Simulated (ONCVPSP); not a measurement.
# An ONCV potential for germanium, from input to tests

Aim: build the potential from the settings below, then test how well it stands in for the atom: other configurations, scattering, ghost states and the plane-wave cutoff that it needs.

Method: ONCVPSP 4.0.1.1 (patched build), LDA (Perdew-Wang 92), scalar-relativistic.

## Step 1: Starting point

Typed settings, in words:

```json
{"element": "germanium (Ge, Z = 32)", "type": "optimised norm-conserving Vanderbilt (ONCV)", "frozen core": "[Ne]", "valence charge": "22", "reference configuration": "3s2 3p6 3d10 4s2 4p2", "partial waves": "3s+4s: rc 0.95 bohr, ncon 5, nbas 8, qcut 15.7 1/bohr, 2 projectors; 3p+4p: rc 0.95 bohr, ncon 4, nbas 7, qcut 17.2 1/bohr, 2 projectors; 3d: rc 0.95 bohr, ncon 3, nbas 7, qcut 17.7 1/bohr, local", "local potential": "the d channel", "core correction": "Teter function, fcfact 4.5, rcfact 1.65"}
```

An earlier all-electron run gives the scale for the radii.

All-electron outer shells of the reference configuration (LDA (PZ), scalar-relativistic, ld1.x):

| shell | level (eV) | outermost node (bohr) | outermost maximum (bohr) |
| --- | --- | --- | --- |
| 2s | -1369.45 | 0.06 | 0.18 |
| 2p | -1198.06 | – | 0.14 |
| 3s | -167.73 | 0.26 | 0.54 |
| 3p | -115.38 | 0.23 | 0.54 |
| 3d | -29.55 | – | 0.50 |
| 4s | -11.95 | 0.77 | 1.73 |
| 4p | -4.05 | 0.82 | 2.19 |

## Step 2: The generation run

Ge.dat

```
# ATOM AND REFERENCE CONFIGURATION
# atsym  z   nc   nv     iexc    psfile
  Ge 32.00    3    5  -001012      upf
#
#   n    l    f
    1    0    2.00
    2    0    2.00
    2    1    6.00
    3    0    2.00
    3    1    6.00
    3    2   10.00
    4    0    2.00
    4    1    2.00
#
# PSEUDOPOTENTIAL AND OPTIMIZATION
# lmax
    2
#
#   l,   rc,      ep,       ncon, nbas, qcut
    0    0.95    0.00    5    8   15.70
    1    0.95    0.00    4    7   17.20
    2    0.95    0.00    3    7   17.70
#
# LOCAL POTENTIAL
# lloc, lpopt,  rc(5),   dvloc0
    2    5    0.95    0.00
#
# VANDERBILT-KLEINMAN-BYLANDER PROJECTORs
# l, nproj, debl
    0    2    1.80
    1    2    3.90
    2    0    2.70
#
# MODEL CORE CHARGE
# icmod, fcfact, rcfact
    3    4.50    1.65
#
# LOG DERIVATIVE ANALYSIS
# epsh1, epsh2, depsh
   -8.00    5.00    0.04
#
# OUTPUT GRID
# rlmax, drl
    6.00    0.01
#
# TEST CONFIGURATIONS
# ncnf
    4
# nvcnf
#   n    l    f
    5
    3    0    2.00
    3    1    6.00
    3    2   10.00
    4    0    2.00
    4    1    1.00
#
    5
    3    0    2.00
    3    1    6.00
    3    2   10.00
    4    0    2.00
    4    1    0.00
#
    5
    3    0    2.00
    3    1    6.00
    3    2   10.00
    4    0    1.00
    4    1    0.00
#
    5
    3    0    2.00
    3    1    5.00
    3    2   10.00
    4    0    2.00
    4    1    2.00
#
```

Run with:

```sh
$ oncvpsp.x < Ge.dat > Ge.out
```

The output, Ge.out (without the consistency checks and plot data):

```text
ONCVPSP  (Optimized Norm-Conservinng Vanderbilt PSeudopotential)
scalar-relativistic version 4.0.1.1, modified

#   n    l    f        energy (Ha)
    1    0    2.00    -4.0208007E+02
    2    0    2.00    -5.0326278E+01
    2    1    6.00    -4.4027711E+01
    3    0    2.00    -6.1642947E+00
    3    1    6.00    -4.2403417E+00
    3    2   10.00    -1.0862891E+00
    4    0    2.00    -4.3899520E-01
    4    1    2.00    -1.4871438E-01

Reference configufation results
  iterations    27
  all-electron total energy (Ha)   -2.09589946D+03

Begin loop to  construct optimized pseudo wave functions
and semi-local pseudopoentials for all angular momenta

Calculating optimized projector #   1

 for l=   0

    Fraction of norm inside rc  0.909188
    Optimizing pswf for qcut=  15.68 a_B^-1,  ecut= 122.99 Ha
    Residual kinetic energy error=  1.73D-06 Ha

    Energy error per electron        Cutoff
         Ha          eV             Ha
         0.01000     0.27211       72.51
         0.00100     0.02721       89.59
         0.00010     0.00272      103.29
         0.00001     0.00027      114.54

Calculating optimized projector #   2

 for l=   0

    Fraction of norm inside rc  0.042193
    Optimizing pswf for qcut=  15.68 a_B^-1,  ecut= 122.99 Ha
    Residual kinetic energy error=  4.76D-07 Ha

    Energy error per electron        Cutoff
         Ha          eV             Ha
         0.01000     0.27211       54.84
         0.00100     0.02721       77.26
         0.00010     0.00272       94.83
         0.00001     0.00027      108.14

Calculating optimized projector #   1

 for l=   1

    Fraction of norm inside rc  0.876900
    Optimizing pswf for qcut=  17.22 a_B^-1,  ecut= 148.29 Ha
    Residual kinetic energy error=  7.06D-08 Ha

    Energy error per electron        Cutoff
         Ha          eV             Ha
         0.01000     0.27211       49.76
         0.00100     0.02721       63.29
         0.00010     0.00272       75.08
         0.00001     0.00027       84.74

Calculating optimized projector #   2

 for l=   1

    Fraction of norm inside rc  0.021760
    Optimizing pswf for qcut=  17.22 a_B^-1,  ecut= 148.29 Ha
    Residual kinetic energy error=  2.12D-09 Ha

    Energy error per electron        Cutoff
         Ha          eV             Ha
         0.01000     0.27211       32.44
         0.00100     0.02721       47.20
         0.00010     0.00272       59.65
         0.00001     0.00027       69.96

Calculating optimized projector #   1

 for l=   2

    Fraction of norm inside rc  0.768663
    Optimizing pswf for qcut=  17.70 a_B^-1,  ecut= 156.73 Ha
    Residual kinetic energy error=  5.61D-07 Ha

    Energy error per electron        Cutoff
         Ha          eV             Ha
         0.01000     0.27211       99.64
         0.00100     0.02721      117.65
         0.00010     0.00272      131.87
         0.00001     0.00027      142.84

Construct Vanderbilt / Kleinmman-Bylander projectors

B matrix Hermiticity error, ll=   0
   1   2    1.0440E-03

  Orthonormal projector coefficients  2.6714E+01 -8.7653E+00

B matrix Hermiticity error, ll=   1
   1   2    4.9547E-04

  Orthonormal projector coefficients  1.4939E+01 -5.6359E+00

Model core correction analysis
  based on d2Exc/dn_idn_j

d2excae - all-electron derivatives

   -4.420613D-02   -4.182274D-02   -3.443920D-02   -3.128367D-03
   -1.445651D-03
   -4.182282D-02   -4.066841D-02   -3.380097D-02   -3.634294D-03
   -1.676353D-03
   -3.443941D-02   -3.380110D-02   -3.243241D-02   -6.296945D-03
   -3.032316D-03
   -3.128354D-03   -3.634231D-03   -6.296516D-03   -2.897478D-02
   -2.278963D-02
   -1.445663D-03   -1.676354D-03   -3.032206D-03   -2.278919D-02
   -2.449923D-02

d2excps - pseudofunction derivatives with no core correction

   -4.611683D-02   -4.442825D-02   -3.952002D-02   -3.363281D-03
   -1.595583D-03
   -4.442830D-02   -4.314078D-02   -3.852311D-02   -3.930789D-03
   -1.820754D-03
   -3.952018D-02   -3.852322D-02   -3.563765D-02   -6.608897D-03
   -3.197512D-03
   -3.363273D-03   -3.930734D-03   -6.608474D-03   -2.899095D-02
   -2.280124D-02
   -1.595597D-03   -1.820760D-03   -3.197406D-03   -2.280080D-02
   -2.450691D-02

rms 2nd derivative error    2.284405E-03

rmatch, rhocmatch    0.3060  126.1993

Teter function model core charge with specified parameters

d2excps - pseudofunction derivatives with core correction

   -4.094164D-02   -3.916264D-02   -3.530045D-02   -2.933767D-03
   -1.365317D-03
   -3.916269D-02   -3.772499D-02   -3.423856D-02   -3.487017D-03
   -1.581133D-03
   -3.530056D-02   -3.423862D-02   -3.206848D-02   -6.267164D-03
   -3.012283D-03
   -2.933742D-03   -3.486946D-03   -6.266733D-03   -2.895328D-02
   -2.278113D-02
   -1.365323D-03   -1.581130D-03   -3.012172D-03   -2.278069D-02
   -2.449606D-02

rms 2nd derivative error    1.193735E-03

Pseudoatom total energy -292.369570

Diagnostic tests using Vanderbilt-Kleinman-Bylander pseudopotentials
  1 or more projectors used as specified by nproj input data

   l    rcore       rmatch      e in        delta e   norm test  slope test

   0   0.9534557   0.9824047  -6.1642947  -0.0000371   1.0006309   1.0006218
   0   0.9534557   0.9824047  -0.4389952   0.0000335   1.0002230   1.0001675

   1   0.9534557   0.9824047  -4.2403417  -0.0000353   1.0003534   1.0003765
   1   0.9534557   0.9824047  -0.1487144   0.0000148   1.0001236   1.0001191

   2   0.9534557   0.9824047  -1.0862891  -0.0000193   0.9999942   1.0000228

 Testing for bound ghosts
   n   l    E NL Schr. Eq   E Basis Diag.   E Cutoff

   1   0       -6.164332       -6.164329    289.99
       0                       -1.529555    289.99  WARNING - GHOST(-)
   2   0       -0.438962       -0.158396    289.99

   2   1       -4.240377       -4.240315    245.66
   3   1       -0.148700        0.345270    245.66

 Testing for highly-localized positive-energy ghosts
       l    <radius>/rc     E Basis Diag.   E Cutoff

Test configuration 0

   n   l     f        eae           eps        diff
   1   0  2.0000 -402.08006791
   2   0  2.0000  -50.32627815
   2   1  6.0000  -44.02771123
   3   0  2.0000   -6.16429471   -6.16433185   -3.71D-05
   3   1  6.0000   -4.24034169   -4.24037702   -3.53D-05
   3   2 10.0000   -1.08628908   -1.08630836   -1.93D-05
   4   0  2.0000   -0.43899520   -0.43896166    3.35D-05
   4   1  2.0000   -0.14871438   -0.14869963    1.48D-05

    Total energies and differences
      AE_ref= -2.09589946D+03  AE_tst= -2.09589946D+03  dif=  0.00D+00
      PS_ref= -2.92369570D+02  PS_tst= -2.92369570D+02  dif=  0.00D+00
      PSP excitation error=  0.00D+00

Test configuration 1

   n   l     f        eae           eps        diff
   1   0  2.0000 -402.41701054
   2   0  2.0000  -50.66024650
   2   1  6.0000  -44.36208384
   3   0  2.0000   -6.49803710   -6.49811973   -8.26D-05
   3   1  6.0000   -4.57407500   -4.57413800   -6.30D-05
   3   2 10.0000   -1.41913436   -1.41926799   -1.34D-04
   4   0  2.0000   -0.74021131   -0.74017307    3.82D-05
   4   1  1.0000   -0.42146137   -0.42143540    2.60D-05

    Total energies and differences
      AE_ref= -2.09589946D+03  AE_tst= -2.09561905D+03  dif=  2.80D-01
      PS_ref= -2.92369570D+02  PS_tst= -2.92089140D+02  dif=  2.80D-01
      PSP excitation error= -1.75D-05

Test configuration 2

   n   l     f        eae           eps        diff
   1   0  2.0000 -402.82842097
   2   0  2.0000  -51.06508515
   2   1  6.0000  -44.76777488
   3   0  2.0000   -6.90192104   -6.90215580   -2.35D-04
   3   1  6.0000   -4.97785661   -4.97803671   -1.80D-04
   3   2 10.0000   -1.82088312   -1.82130066   -4.18D-04
   4   0  2.0000   -1.08894223   -1.08890632    3.59D-05

    Total energies and differences
      AE_ref= -2.09589946D+03  AE_tst= -2.09504172D+03  dif=  8.58D-01
      PS_ref= -2.92369570D+02  PS_tst= -2.91511763D+02  dif=  8.58D-01
      PSP excitation error= -6.82D-05

Test configuration 3

   n   l     f        eae           eps        diff
   1   0  2.0000 -403.35892087
   2   0  2.0000  -51.58296644
   2   1  6.0000  -45.28677520
   3   0  2.0000   -7.41979906   -7.42034917   -5.50D-04
   3   1  6.0000   -5.49515852   -5.49562398   -4.65D-04
   3   2 10.0000   -2.33293259   -2.33401611   -1.08D-03
   4   0  1.0000   -1.50292907   -1.50288725    4.18D-05

    Total energies and differences
      AE_ref= -2.09589946D+03  AE_tst= -2.09374760D+03  dif=  2.15D+00
      PS_ref= -2.92369570D+02  PS_tst= -2.90217530D+02  dif=  2.15D+00
      PSP excitation error= -1.75D-04

Test configuration 4

   n   l     f        eae           eps        diff
   1   0  2.0000 -403.07705910
   2   0  2.0000  -51.19470542
   2   1  6.0000  -44.91180167
   3   0  2.0000   -6.93770875   -6.94524526   -7.54D-03
   3   1  5.0000   -5.00572830   -5.01256320   -6.83D-03
   3   2 10.0000   -1.82041807   -1.82741412   -7.00D-03
   4   0  2.0000   -0.84681295   -0.84691640   -1.03D-04
   4   1  2.0000   -0.49254762   -0.49268140   -1.34D-04

    Total energies and differences
      AE_ref= -2.09589946D+03  AE_tst= -2.09128870D+03  dif=  4.61D+00
      PS_ref= -2.92369570D+02  PS_tst= -2.87753758D+02  dif=  4.62D+00
      PSP excitation error= -5.05D-03
```

Run time: 4.5 s. Hardware: 1 thread of Neoverse-N1, shared host.

Partial waves on a coarse radial grid (AE all-electron, PS pseudo):

```csv
r (bohr),3p AE,3p PS,3s AE,3s PS
0.047,-0.3860,0.0289,0.2167,0.0588
0.095,-0.6978,0.1139,-0.4914,0.1354
0.142,-0.6418,0.2434,-0.7604,0.2387
0.190,-0.3382,0.4096,-0.5892,0.3779
0.237,0.0532,0.5901,-0.1925,0.5439
0.285,0.4466,0.7761,0.2694,0.7321
0.332,0.7723,0.9447,0.6767,0.9185
0.380,1.0253,1.0912,1.0022,1.0929
0.427,1.1942,1.2014,1.2224,1.2323
0.475,1.2955,1.2757,1.3547,1.3315
0.522,1.3375,1.3112,1.4094,1.3816
0.570,1.3357,1.3127,1.4070,1.3864
0.617,1.3017,1.2851,1.3632,1.3516
0.665,1.2445,1.2343,1.2907,1.2857
0.712,1.1741,1.1685,1.2028,1.2011
0.760,1.0939,1.0912,1.1041,1.1035
0.807,1.0115,1.0103,1.0044,1.0040
0.855,0.9267,0.9262,0.9039,0.9034
0.902,0.8455,0.8452,0.8094,0.8089
0.950,0.7660,0.7657,0.7186,0.7182
0.997,0.6924,0.6922,0.6364,0.6360
1.045,0.6222,0.6220,0.5596,0.5593
1.092,0.5587,0.5585,0.4916,0.4913
1.140,0.4991,0.4990,0.4293,0.4291
1.187,0.4459,0.4457,0.3749,0.3747
1.235,0.3965,0.3964,0.3256,0.3254
```

Densities times 4π (e/bohr³); a dash where the program caps the true core:

```csv
r (bohr),pseudo valence,true core,model core
0.047,5.942,–,552.4
0.142,31.82,–,441.3
0.237,85.66,458.5,278.5
0.332,134.5,76.38,135.7
0.427,141.3,11.33,48.73
0.522,111.2,1.601,11.8
0.617,73.12,0.2241,1.562
0.712,44.17,0.0312,0.04576
0.807,26.22,0.004366,0.009089
0.902,15.76,0.0006099,0.006421
0.997,9.685,8.679e-05,6.075e-05
1.092,6.142,1.24e-05,0.0005261
1.187,4.064,1.813e-06,0.0001852
```

## Step 3: The configuration tests of the same run

The tests as a table, with energies relative to 3s2 3p6 3d10 4s2 4p2.

| valence configuration | charge | ΔE all-electron (eV) | error AE − PS (meV) |
| --- | --- | --- | --- |
| 3s2 3p6 3d10 4s2 4p1 | +1 | 7.630 | -0.5 |
| 3s2 3p6 3d10 4s2 4p0 | +2 | 23.340 | -1.9 |
| 3s2 3p6 3d10 4s1 4p0 | +3 | 58.555 | -4.8 |
| 3s2 3p5 3d10 4s2 4p2 | +1 | 125.465 | -137 |

## Step 4: Logarithmic derivatives

Taken from the files of the generation run. The phase is arctan(r·R′/R) of the radial function R, unwrapped, with energies in Ha. A pole is an energy at which the radial function vanishes at the test radius. The pseudo phase is shifted by a multiple of π to meet the all-electron one at the reference energy. Levels narrower than the energy grid can be missing from the poles. The last column is the largest difference on the grid between −0.5 and +0.5 Ha.

| channel | radius (bohr) | reference (Ha) | poles AE | poles PS | window around the reference with phases within 0.05 rad (Ha) | largest difference near zero (rad) |
| --- | --- | --- | --- | --- | --- | --- |
| s | 0.96 | -0.44 | -4.47 | -4.48, -1.52 | -1.5 to 4.0 | 0.000 |
| p | 0.96 | -0.15 | -2.40 | -2.40 | the whole range | 0.000 |
| d | 0.96 | -1.09 | 0.72 | 0.86 | below 2.5 | 0.011 |

Phases (rad) along the scan:

```
E (Ha)    d AE    d PS    p AE    p PS
 -7.96   1.188   1.199   0.901   0.901
 -7.24   1.155   1.168   0.710   0.709
 -6.52   1.113   1.129   0.345   0.344
 -5.80   1.057   1.076  -0.285  -0.285
 -5.08   0.977   1.001  -0.883  -0.883
 -4.36   0.854   0.884  -1.217  -1.217
 -3.64   0.644   0.684  -1.399  -1.399
 -2.92   0.252   0.298  -1.512  -1.512
 -2.20  -0.382  -0.356  -1.591  -1.591
 -1.48  -0.945  -0.943  -1.654  -1.654
 -0.76  -1.264  -1.262  -1.709  -1.709
 -0.04  -1.445  -1.438  -1.760  -1.760
  0.68  -1.565  -1.549  -1.813  -1.813
  1.40  -1.656  -1.630  -1.870  -1.870
  2.12  -1.736  -1.696  -1.937  -1.938
  2.84  -1.815  -1.755  -2.020  -2.022
  3.56  -1.903  -1.813  -2.130  -2.134
  4.28  -2.010  -1.876  -2.284  -2.292
  5.00  -2.156  -1.947  -2.510  -2.529
```

## Step 5: Plane-wave cutoff and ghosts

From the same output: the cutoffs (Ha) at which the residual kinetic energy of the hardest occupied pseudo-wave falls to 1 and 0.1 mHa per electron are 118 Ha and 132 Ha.

The program's own ghost test: GHOST(-) flagged for s at -41.6 eV; no localised positive-energy state flagged.

Cutoff (Ha) at which the first wave of each channel reaches a given error (Ha per electron):

```csv
error,s,p,d
1.0e-02,72.5,49.8,99.6
3.2e-03,81.3,56.5,109.0
1.0e-03,89.6,63.3,117.7
3.2e-04,97.0,69.2,124.9
1.0e-04,103.3,75.1,131.9
3.2e-05,108.9,80.0,137.4
1.0e-05,114.5,84.7,142.8
```

## Step 6: Summary of results

| quantity | value |
| --- | --- |
| cutoffs for 1 and 0.1 mHa per electron, occupied waves | 118 Ha and 132 Ha |
| bound ghosts | s at -41.62 eV |
| GHOST(+) flags | none at low energy |
| largest test error (AE − PS) | -137 meV, for 3s2 3p5 3d10 4s2 4p2 |
| largest phase difference near zero energy, channels read | 0.011 rad |
| rms error of d²Exc/dn², without and with the model core | 2.28 and 1.19 mHa |

In words: It has a bound ghost (s), a state that the atom doesn't have, and that rules the file out. The worst unpolarised test, 3s2 3p5 3d10 4s2 4p2, is off by 137 meV on 125.5 eV; by total energies transferability rates as fair for so large an energy. That test lies far up in energy; among those under 40 eV, nearer to bonding, the largest error is 1.9 meV. By its cutoff, 118 Ha for the looser tolerance, it is very hard. At the looser tolerance the 3d wave is the slowest; 3s needs 90 Ha. Near zero energy the phases of the channels with partial waves agree within 0.011 rad. The pseudo curves have a pole with no partner nearby in the atom's: s at -1.52 Ha. All of this concerns the isolated atom, not yet a solid.
